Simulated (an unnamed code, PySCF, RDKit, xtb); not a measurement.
# AlBSiH4O: from the formula to a structure, part 3 of 3

Task: start from the formula AlBSiH4O, draw up candidate structures, narrow them down in stages, and characterise the one that lies lowest at 298.15 K.

xtb, the unnamed code and PySCF; isolated molecules. The steps go on from the part before.

## (16) Electronic excitations (TD-PBE0/def2-SVPD)

An in-house driver calls PySCF's response routines at TD-PBE0/def2-SVPD; it has no typed input.

The log of the run:

```text
coarse grid: 7904 points
cycle   1  E = -633.6582208738  dE =  2.062e-01  |g| = 7.076e-01  |ddm| = 3.377e+00
cycle   2  E = -633.2611362322  dE =  3.971e-01  |g| = 1.528e+00  |ddm| = 2.728e+00
cycle   3  E = -633.7622931738  dE = -5.012e-01  |g| = 6.956e-02  |ddm| = 2.012e+00
cycle   4  E = -633.7634111717  dE = -1.118e-03  |g| = 3.753e-02  |ddm| = 2.335e-01
cycle   5  E = -633.7639737778  dE = -5.626e-04  |g| = 3.975e-03  |ddm| = 8.875e-02
cycle   6  E = -633.7639789831  dE = -5.205e-06  |g| = 1.228e-03  |ddm| = 9.345e-03
final grid: 67720 points
cycle   7  E = -633.8537790976  dE = -9.912e-06  |g| = 6.436e-03  |ddm| = 3.120e-02
cycle   8  E = -633.8537616750  dE =  1.742e-05  |g| = 1.149e-02  |ddm| = 1.731e-02
cycle   9  E = -633.8537877258  dE = -2.605e-05  |g| = 8.931e-04  |ddm| = 1.181e-02
cycle  10  E = -633.8537879933  dE = -2.675e-07  |g| = 6.827e-05  |ddm| = 1.685e-03
cycle  11  E = -633.8537879948  dE = -1.497e-09  |g| = 2.179e-05  |ddm| = 1.937e-04
cycle  12  E = -633.8537879950  dE = -1.664e-10  |g| = 7.429e-06  |ddm| = 6.534e-05
converged SCF energy = -633.8537879950

Static polarisability (au): isotropic 77.493, principal 60.002 76.638 95.838

Singlet excitations
state   eV       nm        f      main configurations
  1   3.6154    342.9   0.00669   H->L 0.96
  2   4.2144    294.2   0.00422   H->L+1 0.96
  3   4.7287    262.2   0.01202   H-1->L 0.98
  4   5.2509    236.1   0.00105   H-1->L+1 0.95
  5   5.4117    229.1   0.17914   H->L+2 0.87
  6   5.6226    220.5   0.06307   H->L+3 0.93
  7   6.1775    200.7   0.04669   H->L+4 0.56, H-1->L+2 0.38
  8   6.3193    196.2   0.21751   H-1->L+2 0.46, H->L+4 0.35

Triplet excitations (Tamm-Dancoff, eV): 3.0381 3.5745 4.2511
```

The roots found:

```
excited state  energy (eV)  strength
            1        3.615    0.0067
            2        4.214    0.0042
            3        4.729    0.0120
            4        5.251    0.0010
            5        5.412    0.1791
            6        5.623    0.0631
            7        6.178    0.0467
            8        6.319    0.2175
```

## (17) NMR shieldings (GIAO PBE0/pcSseg-1)

An in-house driver calls PySCF's response routines at GIAO PBE0/pcSseg-1; it has no typed input.

The log of the run:

```text
coarse grid: 7904 points
cycle   1  E = -633.9196560278  dE =  2.303e-01  |g| = 7.468e-01  |ddm| = 2.600e+00
cycle   2  E = -633.5084512629  dE =  4.112e-01  |g| = 1.578e+00  |ddm| = 2.683e+00
cycle   3  E = -634.0275202150  dE = -5.191e-01  |g| = 8.547e-02  |ddm| = 2.231e+00
cycle   4  E = -634.0291325423  dE = -1.612e-03  |g| = 4.190e-02  |ddm| = 1.823e-01
cycle   5  E = -634.0297130752  dE = -5.805e-04  |g| = 5.229e-03  |ddm| = 7.087e-02
cycle   6  E = -634.0297194071  dE = -6.332e-06  |g| = 1.235e-03  |ddm| = 9.090e-03
final grid: 67720 points
cycle   7  E = -634.0607033692  dE = -8.712e-06  |g| = 7.648e-03  |ddm| = 1.301e-02
cycle   8  E = -634.0606802276  dE =  2.314e-05  |g| = 1.362e-02  |ddm| = 1.372e-02
cycle   9  E = -634.0607141773  dE = -3.395e-05  |g| = 9.898e-04  |ddm| = 1.027e-02
cycle  10  E = -634.0607144628  dE = -2.855e-07  |g| = 1.354e-04  |ddm| = 1.766e-03
cycle  11  E = -634.0607144682  dE = -5.319e-09  |g| = 2.011e-05  |ddm| = 2.112e-04
cycle  12  E = -634.0607144682  dE = -9.140e-11  |g| = 7.622e-06  |ddm| = 4.438e-05
converged SCF energy = -634.0607144682

GIAO shielding tensors (ppm)
atom      isotropic    diamagn.    paramagn.     s11        s22        s33       span
  0 Al     314.115     794.194    -480.080    142.628    323.676    476.040    333.412
  1 B       32.291     197.384    -165.093    -26.260     28.105     95.029    121.289
  2 O     -114.361     394.999    -509.361   -491.781   -134.653    283.351    775.133
  3 Si     447.073     881.187    -434.113    379.810    451.226    510.184    130.374
  4 H       23.515      29.255      -5.740     20.279     23.980     26.284      6.005
  5 H       25.205      27.669      -2.464     22.278     22.403     30.935      8.657
  6 H       27.525      29.302      -1.777     24.794     25.524     32.257      7.463
  7 H       27.566      28.366      -0.800     25.274     25.720     31.704      6.430
```

Isotropic shieldings (absolute, not shifts):

```
atoms  shielding (ppm)
  Al1            314.1
   B2             32.3
   O3           -114.4
  Si4            447.1
   H5            23.51
   H6            25.21
   H7            27.52
   H8            27.57
```

## (18) The cation at the same geometry (PBE0/def2-TZVPD)

input.yaml reads:

```yaml
crystal:
  periodic: [false, false, false]
  atoms:
    - {symbol: Al, position_ang: [-2.664893, -0.768488, -1.461849]}
    - {symbol: B, position_ang: [-1.211664, -2.290131, -0.146231]}
    - {symbol: O, position_ang: [-1.840514, -2.354254, -1.348185]}
    - {symbol: Si, position_ang: [-1.908768, -0.576674, 0.820054]}
    - {symbol: H, position_ang: [-0.404811, -3.136063, 0.180748]}
    - {symbol: H, position_ang: [-3.283240, -0.331742, -2.856182]}
    - {symbol: H, position_ang: [-0.995996, 0.500676, 1.314297]}
    - {symbol: H, position_ang: [-2.954697, -0.853603, 1.857795]}
basis:
  gaussian:
    orbitals: def2-TZVPD
total_charge: 1
magnetization:
  spin_polarized: true
  initial_magnetization: 1
hamiltonian:
  xc: {name: PBE0}
```

The run is started by

```bash
dft run input.yaml --threads 2 --pin off --max-ram 4350MiB --events-out events.jsonl --progress --plain --runs-dir runs
```

The log of the run (excerpt; [...] marks lines left out):

```text
Warning: RAYON_NUM_THREADS=2 ignored (pool sized by the plan → 2); use --threads N
[... 2 set-up lines as earlier in the session ...]
[...]
1143 factors; their error is unknown
[...]
mean field -17247.38334705 eV, -633.8296473079 hartree, gradient 3.2e-5 eV, S^2 0.759125; 2 other end points of the search recorded, 0 dependent functions left out
reference -17247.38338485 eV, -633.8296486968 hartree; 22, 21 occupied and 177, 178 virtual orbitals, 1143 factors
Total energy: -17247.38338485 eV, -633.8296486968 hartree
```

It took 10 s on 2 threads of Arm Neoverse V1, shared host; peak memory 0.6 GiB.

Difference from the parent: 8.65 eV.

## (19) The anion at the same geometry (PBE0/def2-TZVPD)

Edit input.yaml of step 18 so:

```diff
@@ -12,9 +12,6 @@
 basis:
-  gaussian:
-    orbitals: def2-TZVPD
-total_charge: 1
-magnetization:
-  spin_polarized: true
-  initial_magnetization: 1
-hamiltonian:
-  xc: {name: PBE0}
+  gaussian: {orbitals: def2-TZVPD}
+total_charge: -1
+magnetization: {spin_polarized: true, initial_magnetization: 1}
+hamiltonian: {xc: {name: PBE0}}
+scf: {lower_state_search: "off"}
```

The run is started by

```bash
dft run input.yaml --threads 2 --pin off --max-ram 4350MiB --events-out events.jsonl --progress --plain --runs-dir runs
```

The log of the run (excerpt; [...] marks lines left out):

```text
Warning: RAYON_NUM_THREADS=2 ignored (pool sized by the plan → 2); use --threads N
[... 2 set-up lines as earlier in the session ...]
[...]
1143 factors; their error is unknown
[...]
mean field -17256.39077854 eV, -634.1606643097 hartree, gradient 9.7e-6 eV, S^2 0.760422; 0 other end points of the search recorded, 0 dependent functions left out
reference -17256.39082830 eV, -634.1606661381 hartree; 23, 22 occupied and 176, 177 virtual orbitals, 1143 factors
Total energy: -17256.39082830 eV, -634.1606661381 hartree
Checks for a lower state left out: stability, starts, cluster_reference, orbital_swaps, neighbouring_geometries, increment
```

Wall time 5.4 s (2 threads of Arm Neoverse V1, shared host); peak memory 0.54 GiB.

Parent less the species with the added electron: 0.36 eV.

## (20) The triplet at the same geometry (PBE0/def2-TZVPD)

Edit input.yaml of step 19 so:

```diff
@@ -12,6 +12,9 @@
 basis:
-  gaussian: {orbitals: def2-TZVPD}
-total_charge: -1
-magnetization: {spin_polarized: true, initial_magnetization: 1}
-hamiltonian: {xc: {name: PBE0}}
-scf: {lower_state_search: "off"}
+  gaussian:
+    orbitals: def2-TZVPD
+magnetization:
+  spin_polarized: true
+  initial_magnetization: 2
+total_charge: 0
+hamiltonian:
+  xc: pbe0
```

The run is started by

```bash
dft run input.yaml --threads 2 --pin off --max-ram 4350MiB --events-out events.jsonl --progress --plain --runs-dir runs
```

The log of the run (excerpt; [...] marks lines left out):

```text
Warning: RAYON_NUM_THREADS=2 ignored (pool sized by the plan → 2); use --threads N
[... 2 set-up lines as earlier in the session ...]
[...]
1143 factors; their error is unknown
[...]
mean field -17252.99891442 eV, -634.0360156023 hartree, gradient 2.5e-5 eV, S^2 2.007677; 4 other end points of the search recorded, 0 dependent functions left out
reference -17252.99895726 eV, -634.0360171764 hartree; 23, 21 occupied and 176, 178 virtual orbitals, 1143 factors
Total energy: -17252.99895726 eV, -634.0360171764 hartree
```

Wall time 12 s (2 threads of Arm Neoverse V1, shared host); peak memory 0.6 GiB.

It lies 3.03 eV above the singlet.

## (21) Stability of the closed-shell solution (PBE0/def2-SVP)

input.py reads:

```python
from pyscf import gto, dft

mol = gto.M(
    atom='''
Al    -2.664893    -0.768488    -1.461849
B     -1.211664    -2.290131    -0.146231
O     -1.840514    -2.354254    -1.348185
Si    -1.908768    -0.576674     0.820054
H     -0.404811    -3.136063     0.180748
H     -3.283240    -0.331742    -2.856182
H     -0.995996     0.500676     1.314297
H     -2.954697    -0.853603     1.857795
''',
    basis='def2-svp',
    spin=0,
    verbose=3,
    max_memory=3100,
)

myscf = dft.RKS(mol)
myscf.xc = 'pbe0'
myscf = myscf.density_fit(auxbasis='def2-universal-jkfit')
myscf.max_cycle = 100
myscf.grids.level = 3
myscf.kernel()
if not myscf.converged:
    myscf = myscf.newton().run(myscf.mo_coeff, myscf.mo_occ)

etot = myscf.e_tot
print('E(%s) = %.9f' % ('PBE0', etot))
mo_i, mo_e, stable_i, stable_e = myscf.stability(internal=True, external=True, return_status=True)
print('stable: internal', stable_i, 'external', stable_e)
```

The run is started by

```bash
OMP_NUM_THREADS=2 python input.py
```

The log of the run:

```text
converged SCF energy = -633.844105032391
E(PBE0) = -633.844105032
<class 'pyscf.df.df_jk.DFRKS'> wavefunction is stable in the internal stability analysis
<class 'pyscf.df.df_jk.DFRKS'> wavefunction is stable in the real -> complex stability analysis
<class 'pyscf.df.df_jk.DFRKS'> wavefunction is stable in the RHF/RKS -> UHF/UKS stability analysis
stable: internal True external True
```

## (22) Results

The summary covers parts 1 to 3.

```
                                                     quantity                                                                                value
                                       lowest structure found                                                  [BH]1[O][AlH][SiH2]1 ‡, singlet, C1
                                                next finalist                                   O=B[SiH2][AlH2], singlet, 8.9 kcal/mol higher in G
                    share at equilibrium, among the finalists                                                                              100.0 %
                                                       funnel  37 starts, 31 minima at GFN2-xTB, 17 screening runs, 4 rescued, 3 relaxed, 3 ranked
harmonic wavenumbers, lowest and highest (r2SCAN-D4/def2-SVP)                                                                     65 and 2567 cm⁻¹
                          rotational constants, same geometry                                                           0.2422, 0.1427, 0.093 cm⁻¹
                              dipole moment (PBE0/def2-TZVPD)                                                                               1.43 D
                                HOMO energy (PBE0/def2-TZVPD)                                                                             -6.73 eV
                                LUMO energy (PBE0/def2-TZVPD)                                                                             -1.84 eV
                              HOMO–LUMO gap (PBE0/def2-TZVPD)                                                                              4.88 eV
                        lowest excitation (TD-PBE0/def2-SVPD)                                                                  3.62 eV (f = 0.007)
                 strongest of the states computed, same level                                                                  6.32 eV (f = 0.218)
          lowest triplet excitation, same level, Tamm-Dancoff                                                                              3.04 eV
                                   vertical ionisation energy                                                                              8.65 eV
                                   vertical electron affinity                                                                              0.36 eV
                                vertical triplet less singlet                                                                             +3.03 eV
```

**Reading.** The search ends on `[BH]1[O][AlH][SiH2]1` ‡. Among the finalists first place is clear (8.9 kcal/mol); structures outside the list aren't covered. HF/STO-3G, r2SCAN-D4/def2-SVP, r2SCAN-D4/def2-SVP, relaxed, HF/def2-TZVP and MP2/def2-TZVP already put its bonding pattern lowest among the structures in one piece; GFN2-xTB favours the singlet [BH2]1[AlH]2[O][SiH]12 ‡. The search is not exhaustive (a finite list of starts, one conformer a finalist), so a lower isomer can't be ruled out. Patterns outside the rules of the enumeration were met only by chance. The lowest isomer need not be the one that is made and kept in a bottle, which depends on barriers.

‡ marks the bonded skeleton alone, with all bonds drawn single: no Lewis structure was assigned that passes a check against the bond lengths.
